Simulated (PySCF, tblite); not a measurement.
# CH₃Br₃Si: bond homolysis, part 4 of 4

tblite 0.8.0 and PySCF 2.14.0. Atoms count from 0. Earlier steps stand in the parts before.

## Step 33: Single point (CH3Br3Si): HF/cc-pVDZ

Geometry: PBE0-D3(BJ)/def2-SVP.

The job: settings as JSON, then the geometry in Å.

```
{"job": {"kind": "sp", "xc": "HF", "basis": "cc-pVDZ", "grid": 1}, "charge": 0, "multiplicity": 1}
Si     0.936695    -0.400334     0.103223
C     -0.812029     0.353029    -0.101719
Br    -1.685626    -0.498351    -1.611693
Br    -0.641803     2.260190    -0.416678
Br    -1.824121     0.032032     1.523480
H      0.774812    -1.861303     0.341092
H      1.582734     0.267573     1.266906
H      1.690710    -0.138933    -1.154065
```

The program printed:

```text
final grid: 41008 points
cycle   1  E = -8045.4839230048  dE = -2.549e+00  |g| = 7.285e-01  |ddm| = 4.127e+00
cycle   2  E = -8045.5201196924  dE = -3.620e-02  |g| = 7.689e-01  |ddm| = 2.187e+00
cycle   3  E = -8045.6662399625  dE = -1.461e-01  |g| = 6.223e-02  |ddm| = 1.114e+00
cycle   4  E = -8045.6693585426  dE = -3.119e-03  |g| = 1.615e-02  |ddm| = 2.570e-01
cycle   5  E = -8045.6696092510  dE = -2.507e-04  |g| = 5.422e-03  |ddm| = 7.634e-02
cycle   6  E = -8045.6696390631  dE = -2.981e-05  |g| = 1.968e-03  |ddm| = 2.730e-02
cycle   7  E = -8045.6696428954  dE = -3.832e-06  |g| = 5.113e-04  |ddm| = 9.969e-03
cycle   8  E = -8045.6696432749  dE = -3.795e-07  |g| = 1.625e-04  |ddm| = 3.336e-03
cycle   9  E = -8045.6696433071  dE = -3.224e-08  |g| = 3.144e-05  |ddm| = 8.903e-04
cycle  10  E = -8045.6696433085  dE = -1.332e-09  |g| = 7.579e-06  |ddm| = 1.614e-04
converged SCF energy = -8045.6696433085
```

It took 2.7 s on 1 thread of Arm Neoverse V2, shared host.

## Step 34: Single point (CH₃Br₂Si radical): HF/cc-pVDZ

Geometry: PBE0-D3(BJ)/def2-SVP.

The job: settings as JSON, then the geometry in Å.

```
{"job": {"kind": "sp", "xc": "HF", "basis": "cc-pVDZ", "grid": 1}, "charge": 0, "multiplicity": 2}
Si     1.001608    -0.342707     0.200527
C     -0.654738     0.519541     0.173343
Br    -0.865963     2.147642    -0.703517
Br    -2.070940    -0.099472     1.212277
H      0.766615    -1.800580     0.406773
H      1.849610     0.181080     1.315873
H      1.687088    -0.085024    -1.098400
```

The program printed:

```text
final grid: 33672 points
cycle   1  E = -5473.1611306301  dE = -1.733e+00  |g| = 3.547e-01  |ddm| = 2.821e+00
cycle   2  E = -5473.2167781693  dE = -5.565e-02  |g| = 2.783e-01  |ddm| = 1.033e+00
cycle   3  E = -5473.2602375733  dE = -4.346e-02  |g| = 4.587e-02  |ddm| = 4.603e-01
cycle   4  E = -5473.2641576521  dE = -3.920e-03  |g| = 1.558e-02  |ddm| = 1.779e-01
cycle   5  E = -5473.2647450375  dE = -5.874e-04  |g| = 7.875e-03  |ddm| = 6.628e-02
cycle   6  E = -5473.2649257368  dE = -1.807e-04  |g| = 3.594e-03  |ddm| = 4.134e-02
cycle   7  E = -5473.2649677628  dE = -4.203e-05  |g| = 1.591e-03  |ddm| = 2.273e-02
cycle   8  E = -5473.2649759936  dE = -8.231e-06  |g| = 7.300e-04  |ddm| = 9.562e-03
cycle   9  E = -5473.2649778245  dE = -1.831e-06  |g| = 2.806e-04  |ddm| = 4.843e-03
cycle  10  E = -5473.2649780609  dE = -2.364e-07  |g| = 7.721e-05  |ddm| = 1.926e-03
cycle  11  E = -5473.2649780750  dE = -1.417e-08  |g| = 3.003e-05  |ddm| = 4.144e-04
cycle  12  E = -5473.2649780773  dE = -2.239e-09  |g| = 1.302e-05  |ddm| = 1.616e-04
converged SCF energy = -5473.2649780773
```

Run time: 2.4 s. Hardware: 1 thread of Arm Neoverse V2, shared host.

## Step 35: Single point (SiH3 radical): HF/cc-pVDZ

Geometry: PBE0-D3(BJ)/def2-SVP.

The job: settings as JSON, then the geometry in Å.

```
{"job": {"kind": "sp", "xc": "HF", "basis": "cc-pVDZ", "grid": 1}, "charge": 0, "multiplicity": 2}
Si     0.943525    -0.393987     0.094959
H      0.762698    -1.859885     0.320520
H      1.603801     0.258613     1.265655
H      1.693054    -0.127345    -1.169746
```

The program printed:

```text
final grid: 13832 points
cycle   1  E = -290.6041295146  dE = -3.354e-01  |g| = 1.246e-01  |ddm| = 1.958e+00
cycle   2  E = -290.6222960227  dE = -1.817e-02  |g| = 3.810e-02  |ddm| = 4.663e-01
cycle   3  E = -290.6246429041  dE = -2.347e-03  |g| = 1.202e-02  |ddm| = 1.374e-01
cycle   4  E = -290.6249405193  dE = -2.976e-04  |g| = 4.272e-03  |ddm| = 6.036e-02
cycle   5  E = -290.6249871724  dE = -4.665e-05  |g| = 1.351e-03  |ddm| = 2.844e-02
cycle   6  E = -290.6249920152  dE = -4.843e-06  |g| = 4.091e-04  |ddm| = 9.167e-03
cycle   7  E = -290.6249924783  dE = -4.631e-07  |g| = 1.374e-04  |ddm| = 2.726e-03
cycle   8  E = -290.6249925376  dE = -5.928e-08  |g| = 5.224e-05  |ddm| = 1.002e-03
cycle   9  E = -290.6249925460  dE = -8.405e-09  |g| = 8.280e-06  |ddm| = 4.676e-04
converged SCF energy = -290.6249925460
```

It took 0.07 s on 1 thread of Arm Neoverse V2, shared host.

## Step 36: Single point (CBr₃ radical): HF/cc-pVDZ

Geometry: PBE0-D3(BJ)/def2-SVP.

The job: settings as JSON, then the geometry in Å.

```
{"job": {"kind": "sp", "xc": "HF", "basis": "cc-pVDZ", "grid": 1}, "charge": 0, "multiplicity": 2}
C     -1.065798     0.459231    -0.133330
Br    -2.078523    -0.720421     0.890120
Br    -1.111313     0.279254    -1.985478
Br    -0.687843     2.138017     0.576597
```

The program printed:

```text
final grid: 27176 points
cycle   1  E = -7754.7867435520  dE = -2.406e+00  |g| = 4.723e-01  |ddm| = 2.322e+00
cycle   2  E = -7754.8273346098  dE = -4.059e-02  |g| = 4.748e-01  |ddm| = 1.488e+00
cycle   3  E = -7754.9445237578  dE = -1.172e-01  |g| = 5.752e-02  |ddm| = 7.056e-01
cycle   4  E = -7754.9533925271  dE = -8.869e-03  |g| = 2.867e-02  |ddm| = 2.888e-01
cycle   5  E = -7754.9566194462  dE = -3.227e-03  |g| = 1.798e-02  |ddm| = 1.906e-01
cycle   6  E = -7754.9578934514  dE = -1.274e-03  |g| = 1.025e-02  |ddm| = 1.275e-01
cycle   7  E = -7754.9584207873  dE = -5.273e-04  |g| = 3.601e-03  |ddm| = 1.146e-01
cycle   8  E = -7754.9584694316  dE = -4.864e-05  |g| = 1.285e-03  |ddm| = 3.215e-02
cycle   9  E = -7754.9584734331  dE = -4.002e-06  |g| = 5.072e-04  |ddm| = 7.019e-03
cycle  10  E = -7754.9584740903  dE = -6.572e-07  |g| = 1.976e-04  |ddm| = 2.783e-03
cycle  11  E = -7754.9584741978  dE = -1.074e-07  |g| = 9.550e-05  |ddm| = 1.050e-03
cycle  12  E = -7754.9584742269  dE = -2.907e-08  |g| = 4.099e-05  |ddm| = 6.427e-04
cycle  13  E = -7754.9584742306  dE = -3.767e-09  |g| = 1.453e-05  |ddm| = 2.900e-04
converged SCF energy = -7754.9584742306
```

Run time: 2.6 s. Hardware: 1 thread of Arm Neoverse V2, shared host.

## Step 37: Single point (CH2Br3Si radical): HF/cc-pVDZ

Geometry: PBE0-D3(BJ)/def2-SVP.

The job: settings as JSON, then the geometry in Å.

```
{"job": {"kind": "sp", "xc": "HF", "basis": "cc-pVDZ", "grid": 1}, "charge": 0, "multiplicity": 2}
Si     0.896262    -0.453661     0.108336
C     -0.803413     0.399723    -0.119263
Br    -1.706035    -0.394368    -1.643153
Br    -0.527095     2.303343    -0.434279
Br    -1.854223     0.145616     1.492651
H      1.564534     0.151011     1.299932
H      1.681985    -0.268170    -1.148704
```

The program printed:

```text
final grid: 38536 points
cycle   1  E = -8044.8497609935  dE = -2.502e+00  |g| = 5.147e-01  |ddm| = 2.820e+00
cycle   2  E = -8044.8942245678  dE = -4.446e-02  |g| = 5.463e-01  |ddm| = 1.617e+00
cycle   3  E = -8045.0434721565  dE = -1.492e-01  |g| = 5.308e-02  |ddm| = 8.036e-01
cycle   4  E = -8045.0489715531  dE = -5.499e-03  |g| = 1.629e-02  |ddm| = 2.419e-01
cycle   5  E = -8045.0495344042  dE = -5.629e-04  |g| = 5.834e-03  |ddm| = 8.378e-02
cycle   6  E = -8045.0496091408  dE = -7.474e-05  |g| = 2.600e-03  |ddm| = 2.918e-02
cycle   7  E = -8045.0496264737  dE = -1.733e-05  |g| = 1.147e-03  |ddm| = 1.408e-02
cycle   8  E = -8045.0496308681  dE = -4.394e-06  |g| = 4.852e-04  |ddm| = 7.676e-03
cycle   9  E = -8045.0496317112  dE = -8.431e-07  |g| = 1.857e-04  |ddm| = 3.503e-03
cycle  10  E = -8045.0496318374  dE = -1.262e-07  |g| = 8.185e-05  |ddm| = 1.304e-03
cycle  11  E = -8045.0496318619  dE = -2.447e-08  |g| = 4.103e-05  |ddm| = 5.500e-04
cycle  12  E = -8045.0496318674  dE = -5.486e-09  |g| = 2.489e-05  |ddm| = 2.102e-04
converged SCF energy = -8045.0496318674
```

Wall time 5.3 s (1 thread of Arm Neoverse V2, shared host).

## Step 38: Single point (H radical): HF/cc-pVDZ

Geometry: atom.

The job: settings as JSON, then the geometry in Å.

```
{"job": {"kind": "sp", "xc": "HF", "basis": "cc-pVDZ", "grid": 1}, "charge": 0, "multiplicity": 2}
H      0.000000     0.000000     0.000000
```

The program printed:

```text
final grid: 2472 points
cycle   1  E = -0.4920536952  dE = -1.660e-01  |g| = 6.978e-02  |ddm| = 7.853e-01
cycle   2  E = -0.4983122970  dE = -6.259e-03  |g| = 2.564e-02  |ddm| = 2.889e-01
cycle   3  E = -0.4992784034  dE = -9.661e-04  |g| = 5.602e-16  |ddm| = 1.920e-01
cycle   4  E = -0.4992784034  dE = -2.776e-16  |g| = 6.639e-15  |ddm| = 5.599e-14
converged SCF energy = -0.4992784034
```

Wall time 0.02 s (1 thread of Arm Neoverse V2, shared host).

## Step 39: Bond homolysis: HF/cc-pVDZ

This step combines the energies above: geometries from PBE0-D3(BJ)/def2-SVP, zero-point and thermal terms from GFN2-xTB.

The job: settings as JSON, then the geometry in Å.

```
{"job": {"kind": "bd", "cap": 8, "geom": {"xc": "PBE0", "basis": "def2-SVP", "d3": "d3bj", "grid": 1}, "level": {"xc": "HF", "basis": "cc-pVDZ", "grid": 1}}, "charge": 0, "multiplicity": 1}
Si     0.936695    -0.400334     0.103223
C     -0.812029     0.353029    -0.101719
Br    -1.685626    -0.498351    -1.611693
Br    -0.641803     2.260190    -0.416678
Br    -1.824121     0.032032     1.523480
H      0.774812    -1.861303     0.341092
H      1.582734     0.267573     1.266906
H      1.690710    -0.138933    -1.154065
```

Output (the driver's rows laid out field by field):

```text
homolysis bond by bond, HF/cc-pVDZ // PBE0-D3(BJ)/def2-SVP

row 1
  atoms                   1 2
  elements                C Br
  length                  1.9411
  fragments               formula CH3Br2Si, charge 0, multiplicity 2, smiles [SiH3][C](Br)Br, kept yes, pieces 1, point_group Cs, largest_spin C 1.027; formula Br, charge 0, multiplicity 2, smiles [Br], kept yes, pieces 1
  electronic              95.35
  zero_kelvin             90.99
  enthalpy                92.9
  free_energy             46.55

row 2
  atoms                   0 1
  elements                Si C
  length                  1.9151
  fragments               formula H3Si, charge 0, multiplicity 2, smiles [SiH3], kept yes, pieces 1, point_group C3v, largest_spin Si 1.025; formula CBr3, charge 0, multiplicity 2, smiles Br[C](Br)Br, kept yes, pieces 1, point_group C3v, largest_spin C 1.016
  electronic              226.26
  zero_kelvin             214.41
  enthalpy                217.07
  free_energy             166.5

row 3
  atoms                   0 5
  elements                Si H
  length                  1.489
  fragments               formula CH2Br3Si, charge 0, multiplicity 2, smiles [SiH2]C(Br)(Br)Br, kept yes, pieces 1, point_group Cs, largest_spin Si 0.953; formula H, charge 0, multiplicity 2, smiles [H], kept yes, pieces 1
  electronic              316.98
  zero_kelvin             291.96
  enthalpy                298.21
  free_energy             259.32
```

It took 13 s on 1 thread of Arm Neoverse V2, shared host.

Some single points behind these values are not shown above.

Dissociation energies (kJ/mol, gas phase, 298 K for the thermal columns):

| bond | fragments | electronic | enthalpy | free energy |
| --- | --- | --- | --- | --- |
| C1–Br2 | [SiH3][C](Br)Br + [Br] | 95.3 | 92.9 | 46.5 |
| Si0–C1 | [SiH3] + Br[C](Br)Br | 226.3 | 217.1 | 166.5 |
| Si0–H5 | [SiH2]C(Br)(Br)Br + [H] | 317.0 | 298.2 | 259.3 |

## Step 40: Outcome

This closing draws on all 4 parts.

| quantity | value |
| --- | --- |
| strongest single infrared mode (GFN2-xTB) | 782 cm⁻¹, 277 km/mol |
| zero-point energy (GFN2-xTB) | 19.1 kcal/mol |
| point group | C3v |
| rotational constants (main isotopes) | 0.86, 0.86, 0.63 GHz |
| bond enthalpy (ΔH), C1–Br2 (M06-2X/def2-TZVP) | 234.3 kJ/mol |
| bond enthalpy (ΔH), Si0–C1 (M06-2X/def2-TZVP) | 328.3 kJ/mol |
| bond enthalpy (ΔH), Si0–H5 (M06-2X/def2-TZVP) | 374.6 kJ/mol |
| bond enthalpy (ΔH), C1–Br2 (M06-L/def2-SVPD) | 214.7 kJ/mol |
| bond enthalpy (ΔH), Si0–C1 (M06-L/def2-SVPD) | 306.6 kJ/mol |
| bond enthalpy (ΔH), C1–Br2 (CAM-B3LYP/ma-def2-SVP) | 206.3 kJ/mol |
| bond enthalpy (ΔH), Si0–C1 (CAM-B3LYP/ma-def2-SVP) | 299.5 kJ/mol |
| bond enthalpy (ΔH), C1–Br2 (HF/cc-pVDZ) | 92.9 kJ/mol |
| bond enthalpy (ΔH), Si0–C1 (HF/cc-pVDZ) | 217.1 kJ/mol |

No mode is imaginary among the 18: a minimum at this level. The strongest single mode, at 782 cm⁻¹, is spread over several atoms, C1, Si0, H5, H7 among them. Unscaled tight-binding wavenumbers are off by several per cent, some by more. Its intensities can rank the bands wrongly. Relaxing lowered the energy by 0.072 eV in 7 steps; the close pair that moved most is Si0–H7, from 1.458 to 1.489 Å (PBE0/def2-SVP). Steps that list no spin-orbit terms leave them out, which matters at and beside the heavy atoms. At M06-2X/def2-TZVP the bond enthalpy (ΔH) runs from 234.3 kJ/mol (C1–Br2) to 374.6 kJ/mol (Si0–H5). At M06-L/def2-SVPD the bond enthalpy (ΔH) runs from 214.7 kJ/mol (C1–Br2) to 383.5 kJ/mol (Si0–H5). At CAM-B3LYP/ma-def2-SVP the bond enthalpy (ΔH) runs from 206.3 kJ/mol (C1–Br2) to 380.6 kJ/mol (Si0–H5). At HF/cc-pVDZ the bond enthalpy (ΔH) runs from 92.9 kJ/mol (C1–Br2) to 298.2 kJ/mol (Si0–H5). Hartree-Fock lacks correlation, so its bond and fragment energies are far off.
